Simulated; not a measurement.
# Ca2PdPtC6N6: one candidate of a structure search, part 3 of 3

Aim: relax a trial structure of Ca2PdPtC6N6 and see where it ends.

DFT PBE, scalar-relativistic, plane waves, PAW. Earlier steps stand in the parts before.

**5. Final relaxation**

The end of the coarse run is made exact in the group found at a tolerance of 0.06 Å and reduced to its primitive cell.

input.yaml

```yaml
crystal:
  lattice:
    - [0.0, 5.5813990746, 5.5813990746]
    - [5.5813990746, 0.0, 5.5813990746]
    - [5.5813990746, 5.5813990746, 0.0]
  atoms:
    - { symbol: Ca, position: [0.25, 0.25, 0.25] }
    - { symbol: Ca, position: [0.75, 0.75, 0.75] }
    - { symbol: Pd, position: [0.5, 0.5, 0.5], spin: 0.45 }
    - { symbol: Pt, position: [0.0, 0.0, 0.0] }
    - { symbol: C, position: [0.8168817616, 0.1831182384, 0.1831182384] }
    - { symbol: C, position: [0.1831182384, 0.8168817616, 0.1831182384] }
    - { symbol: C, position: [0.1831182384, 0.1831182384, 0.8168817616] }
    - { symbol: C, position: [0.1831182384, 0.8168817616, 0.8168817616] }
    - { symbol: C, position: [0.8168817616, 0.1831182384, 0.8168817616] }
    - { symbol: C, position: [0.8168817616, 0.8168817616, 0.1831182384] }
    - { symbol: "N", position: [0.7118182229, 0.2881817771, 0.2881817771] }
    - { symbol: "N", position: [0.2881817771, 0.7118182229, 0.2881817771] }
    - { symbol: "N", position: [0.2881817771, 0.2881817771, 0.7118182229] }
    - { symbol: "N", position: [0.2881817771, 0.7118182229, 0.7118182229] }
    - { symbol: "N", position: [0.7118182229, 0.2881817771, 0.7118182229] }
    - { symbol: "N", position: [0.7118182229, 0.7118182229, 0.2881817771] }
basis:
  ecutwfc: 420
kpoints:
  mp_grid: { grid: [6, 6, 6] }
hamiltonian:
  xc: pbe
scf:
  occupations: { method: gaussian, width: 0.1 }
output:
  forces: true
  stress: true
  eigenvalues: true
  populations: true
magnetization:
  spin_polarized: true
relax:
  adjacent_minimum: "off"
  f_tol: 0.01
  max_steps: 80
  cell: { stress_tol: 0.05 }
```

Launch:

```console
> dft run input.yaml --threads 1 --pin off --max-ram 2560MiB --backend cpu --events-out ev --progress --plain --runs-dir out
```

Log:

```text
Warning: RAYON_NUM_THREADS=1 ignored (pool sized by the plan → 1); use --threads N
Engine: dft, x86_64-unknown-linux-gnu
Pseudopotentials: kind: paw
Pseudopotential: Ca, paw, valence charge 10, recommended cutoff 420 eV (normal), Ca.paw
Pseudopotential: Pd, paw, valence charge 18, recommended cutoff 420 eV (normal), Pd.paw
Pseudopotential: Pt, paw, valence charge 18, recommended cutoff 420 eV (normal), Pt.paw
Pseudopotential: C, paw, valence charge 4, recommended cutoff 420 eV (normal), C.paw
Pseudopotential: N, paw, valence charge 5, recommended cutoff 420 eV (normal), N.paw
Functional definition: PBE
  parameter kappa = 0.804
  parameter beta = 0.06672455060314922
  exchange = pbe_x(kappa = kappa, mu = beta*pi^2/3)
  correlation = pbe_c(beta = beta)
Crystal: 16 atoms, lattice volume = 347.744 Å³
Basis set: ecut = 420 eV, 6855 PW (Γ), exchange–correlation on 108×108×108 points (8 copies of the dense FFT grid, shifted against one another)
Bands: 72, of which v1, the nominal top of the filled ones, is band 55 counted from 1 (54 counted from 0)
Symmetry: 48 space group operations
Space group: Fm-3m (ITA 225), of the structure as read, at distance tolerance 7.0e-5 Å
Magnetic group: BNS 225.116 (UNI 1618), of the structure as read, at distance tolerance 7.0e-5 Å
k-points: 16 of 216
Non-local potential: Ca, projectors of the file, l = 0: 3, l = 1: 2, l = 2: 2
Non-local potential: Pd, projectors of the file, l = 0: 2, l = 1: 2, l = 2: 2, l = 3: 1
Non-local potential: Pt, projectors of the file, l = 0: 3, l = 1: 2, l = 2: 2, l = 3: 1
Non-local potential: C, projectors of the file, l = 0: 2, l = 1: 2, l = 2: 1
Non-local potential: N, projectors of the file, l = 0: 2, l = 1: 2, l = 2: 1
PAW form: soft (Blöchl's): semilocal exchange-correlation on the pseudo side does not see the compensation charge
PAW one-centre angular grid: Ca, 110 points (default); XC on 64 Gauss nodes
PAW one-centre angular grid: Pd, 590 points (default); XC on 64 Gauss nodes
PAW one-centre angular grid: Pt, 590 points (default); XC on 64 Gauss nodes
PAW one-centre angular grid: C, 110 points (default); XC on 64 Gauss nodes
PAW one-centre angular grid: N, 110 points (default); XC on 64 Gauss nodes
Starting moments: Σ|m| = 0.45 μB on 1 of 16 sites
Initial wavefunctions: pseudopotential atomic-orbital guess
Functional: x = pbe(κ = 0.804, μ = 0.2195149727645171), c = pbe(β = 0.06672455060314922)
SCF iter   1: F=—  HF=-26977.586854 eV  |F-HF|=—  |Δ(HF+E_count)|=         —  Δρ=1.58e-1 (↑1.58e-1 ↓1.49e-1)  dr2=8.58e2  dr2_m=1.41e-1  M=0.000 μB ∫|m|=0.023 μB  β_m=0.30  ethr=3.10e-3  ⟨swp⟩=13.7  Hψ=14157  notcnv=0  defer=2
preconditioner: auto → Kerker (q_TF=auto, 2.252 Å⁻¹)  [metal: Δε(μ)=0.001 eV  Ē_g=6.759 eV  σ=0.100 eV  W_gap=0.01  n_scr=64 (ndim 8)  ℏωp=16.2 eV  f_vac=0.035  D(μ)=97.44/eV (n_scr^D=2108)]
spin=Collinear: Kerker preconditioning applied to the charge; magnetization (m = ρ↑ − ρ↓) channel mixes plain (no charge-response kernel on spin).
SCF iter   2: F=—  HF=-26946.692437 eV  |F-HF|=—  |Δ(HF+E_count)|=    3.09e1  Δρ=6.40e-2 (↑5.65e-2 ↓6.40e-2)  dr2=5.67e1  dr2_m=6.55e-2  M=0.005 μB ∫|m|=0.022 μB  β_m=0.30  ethr=3.10e-3  ⟨swp⟩=8.2  Hψ=10065  notcnv=0  defer=163
SCF iter   3: F=—  HF=-26936.699854 eV  |F-HF|=—  |Δ(HF+E_count)|=    9.99e0  Δρ=4.06e-2 (↑3.56e-2 ↓4.06e-2)  dr2=2.67e1  dr2_m=3.04e-2  M=0.004 μB ∫|m|=0.020 μB  β_m=0.30  ethr=3.10e-3  ⟨swp⟩=4.7  Hψ=5471  notcnv=0  defer=228
SCF iter   4: F=—  HF=-26930.271224 eV  |F-HF|=—  |Δ(HF+E_count)|=    6.43e0  Δρ=1.27e-2 (↑1.27e-2 ↓1.14e-2)  dr2=2.00e0  dr2_m=7.47e-3  M=0.003 μB ∫|m|=0.125 μB  β_m=0.30  ethr=3.10e-3  ⟨swp⟩=7.0  Hψ=6525  notcnv=0  defer=259
SCF iter   5: F=—  HF=-26930.293764 eV  |F-HF|=—  |Δ(HF+E_count)|=   2.25e-2  Δρ=1.41e-2 (↑1.15e-2 ↓1.41e-2)  dr2=4.81e0  dr2_m=8.86e-3  M=-0.001 μB ∫|m|=0.033 μB  β_m=0.30  ethr=1.82e-3  ⟨swp⟩=4.9  Hψ=5183  notcnv=0  defer=254
[... 55 lines left out ...]
Free energy (F): -26929.560783 eV
Harris-Foulkes:  -26929.560783 eV  (|F-HF|=3.06e-10)
Internal energy: -26929.515402 eV  (E = F + TS)
E sigma→0 (E₀):  -26929.538093 eV
Entropy (-TS):   -0.045381 eV (-2.836 meV/atom)
Fermi energy:    4.796359 eV
--- Per-component energies (eV) ---
  E_band       = -1589.130551
  E_kinetic    = 2968.570783
  E_local      = -12992.423560  (includes V_loc(G=0)·N_el)
  E_nonlocal   = 997.440761
  E_hartree    = 4985.393241
  E_xc         = -1326.914051
  E_vxc        = -1634.595901  (∫ρ·V_xc dr)
  E_paw        = -16277.702225  (= ΣΔE_a)
  E_vpaw       = -898.909591  (= ΣTr[D̂ρ^β])
  E_aug_tail   = 0.001006  (compensation charges beyond the density's cutoff)
  E_ewald      = -5283.881358
  E_smearing   = -0.045381  (= −TS)
  E_closure    = 0.000000  (closes the sum)
  Σ components = -26929.560783   (vs F -26929.560783, Δ=0.00e0)
--- Forces (eV/Å), atoms counted from 1 ---
  atom   1  Ca    -0.00000000    -0.00000000    -0.00000000
  atom   2  Ca     0.00000000     0.00000000     0.00000000
  atom   3  Pd     0.00000000    -0.00000000    -0.00000000
  atom   4  Pt    -0.00000000    -0.00000000     0.00000000
  atom   5  C     -0.00082996     0.00000000     0.00000000
  atom   6  C      0.00000000    -0.00082996     0.00000000
  atom   7  C      0.00000000     0.00000000    -0.00082996
  atom   8  C      0.00082996    -0.00000000    -0.00000000
  atom   9  C     -0.00000000     0.00082996    -0.00000000
  atom  10  C     -0.00000000    -0.00000000     0.00082996
  atom  11  N     -0.00300171     0.00000000     0.00000000
  atom  12  N      0.00000000    -0.00300171     0.00000000
  atom  13  N     -0.00000000     0.00000000    -0.00300171
  atom  14  N      0.00300171    -0.00000000    -0.00000000
  atom  15  N     -0.00000000     0.00300171    -0.00000000
  atom  16  N      0.00000000    -0.00000000     0.00300171
  max |Σ_I F_I| component: 5.64e-18 eV/Å
--- Stress (GPa, compression-positive) ---
        0.006528       0.000000       0.000000
        0.000000       0.006528       0.000000
        0.000000       0.000000       0.006528
  P = ⅓ Tr σ = 0.0065 GPa (0.065 kbar)
--- Band table (eV; the first three rows and the last of 32) ---
[... 4 lines left out ...]
--- Relaxed structure (3 steps of the walk, 3 accepted, 1 SCFs on fresh bases) ---
  F+E_penalty+E_count = -26929.56078309 eV   max|allowed force component| = 3.002e-3 eV/Å   (the final SCF, on the basis selected at the relaxed cell)
  cell:  # Å, volume = 349.4243 Å³
    - [3.503068272615718e-35, 5.590376137454114, 5.590376137454114]
    - [5.590376137454114, 7.643058049343385e-35, 5.590376137454114]
    - [5.590376137454114, 5.590376137454114, 3.184607520559743e-36]
  atoms:
    - { symbol: Ca, position: [0.24999999999999997, 0.24999999999999997, 0.24999999999999997] }
    - { symbol: Ca, position: [0.7499999999999999, 0.7499999999999999, 0.7499999999999999] }
    - { symbol: Pd, position: [0.49999999999999994, 0.49999999999999994, 0.49999999999999994] }
    - { symbol: Pt, position: [-3.642239241880421e-21, 8.498558231054319e-21, 3.642239241880413e-21] }
    - { symbol: C, position: [0.817074842197234, 0.1829251578027658, 0.1829251578027658] }
    - { symbol: C, position: [0.1829251578027658, 0.817074842197234, 0.1829251578027658] }
    - { symbol: C, position: [0.18292515780276578, 0.18292515780276578, 0.8170748421972341] }
    - { symbol: C, position: [0.18292515780276575, 0.8170748421972341, 0.817074842197234] }
    - { symbol: C, position: [0.8170748421972341, 0.18292515780276575, 0.817074842197234] }
    - { symbol: C, position: [0.8170748421972341, 0.8170748421972341, 0.18292515780276575] }
    - { symbol: N, position: [0.7121971189409698, 0.28780288105903007, 0.2878028810590301] }
    - { symbol: N, position: [0.28780288105903007, 0.7121971189409698, 0.2878028810590301] }
    - { symbol: N, position: [0.28780288105903007, 0.28780288105903007, 0.7121971189409698] }
    - { symbol: N, position: [0.28780288105903007, 0.7121971189409698, 0.7121971189409697] }
    - { symbol: N, position: [0.7121971189409698, 0.28780288105903007, 0.7121971189409697] }
    - { symbol: N, position: [0.7121971189409698, 0.7121971189409698, 0.28780288105903007] }
--- Löwdin populations: 16 sites ---
  site symbol       q [e]    m [muB]
     0     Ca      9.1697    -0.6192
     1     Ca      9.1697    -0.6192
     2     Pd     17.1072     0.4289
     3     Pt     16.8748    -0.0478
     4      C      4.1623    -0.0198
     5      C      4.1623    -0.0198
     6      C      4.1623    -0.0198
     7      C      4.1623    -0.0198
     8      C      4.1623    -0.0198
     9      C      4.1623    -0.0198
    10      N      5.2989     0.0105
    11      N      5.2989     0.0105
    12      N      5.2989     0.0105
    13      N      5.2989     0.0105
    14      N      5.2989     0.0105
    15      N      5.2989     0.0105
  spilling = 0.008283 (of n_electrons = 110.000000)
```

Wall time 2.6 min (1 thread of AMD EPYC 9R45 (Zen 5), shared host); peak memory 1.1 GiB.

The steps of the relaxation:

| step | energy from step 1 (eV/cell) | largest force component (eV/Å) | pressure (GPa) | volume (Å³) |
| --- | --- | --- | --- | --- |
| 1 | 0.0000 | 0.0338 | 0.12 | 347.74 |
| 2 | 0.0012 | 0.0136 | 0.02 | 348.93 |
| 3 | 0.0019 | 0.0028 | -0.01 | 349.42 |
| 4 | -0.0011 | 0.0030 | 0.01 | 349.42 |

Step 1 is the start. Step 4 repeats the geometry before it on a plane-wave basis chosen anew for that cell, so its energy need not be comparable with the rows above.

|  | before | after | change |
| --- | --- | --- | --- |
| a (Å) | 7.893 | 7.906 | +0.2 % |
| b (Å) | 7.893 | 7.906 | +0.2 % |
| c (Å) | 7.893 | 7.906 | +0.2 % |
| volume (Å³/atom) | 21.73 | 21.84 | +0.5 % |
| shortest distance (Å) | 1.173 | 1.173 | 0.0 % |
| space group (0.01 Å) | Fm-3m | Fm-3m | same |

The run keeps the 48 symmetry operations of the start, so it could not have lowered the symmetry.

By site:

```tsv
atom	moment in the atom's sphere (μB)	Löwdin electrons
Ca1	-0.33	9.17
Ca2	-0.33	9.17
Pd3	0.43	17.11
Pt4	-0.06	16.87
C5	-0.01	4.16
C6	-0.01	4.16
C7	-0.01	4.16
C8	-0.01	4.16
C9	-0.01	4.16
C10	-0.01	4.16
N11	0.00	5.30
N12	0.00	5.30
N13	0.00	5.30
N14	0.00	5.30
N15	0.00	5.30
N16	0.00	5.30
```

The Löwdin counts miss 0.91 of the 110 electrons, which the atomic orbitals do not span, so they are no charges.

**6. Outcome**

The summary covers parts 1 to 3. Changes of volume or cell count from the first structure of part 1.

| quantity | value |
| --- | --- |
| symmetry at the end (tolerance 0.05 Å) | space group Fm-3m (No. 225) |
| conventional cell | a = 11.181 Å, b = 11.181 Å, c = 11.181 Å, α = 90.00°, β = 90.00°, γ = 90.00° |
| volume | 21.84 Å³/atom |
| energy over the elements (uncorrected; H, N, O, F and Cl as molecules) | +0.61 eV/atom |
| gap on the mesh | none (metal) |
| total moment | -0.98 μB/cell |

In words: The space group Fm-3m (No. 225) is kept, and the volume per atom grows by 30.4 % from the first guess. The formation energy is positive, so the separate elements lie lower. No finished test with a distortion of lower symmetry is shown, so the end may be a saddle point. Spin-orbit coupling is left out for Pt. Other magnetic orders were not searched.
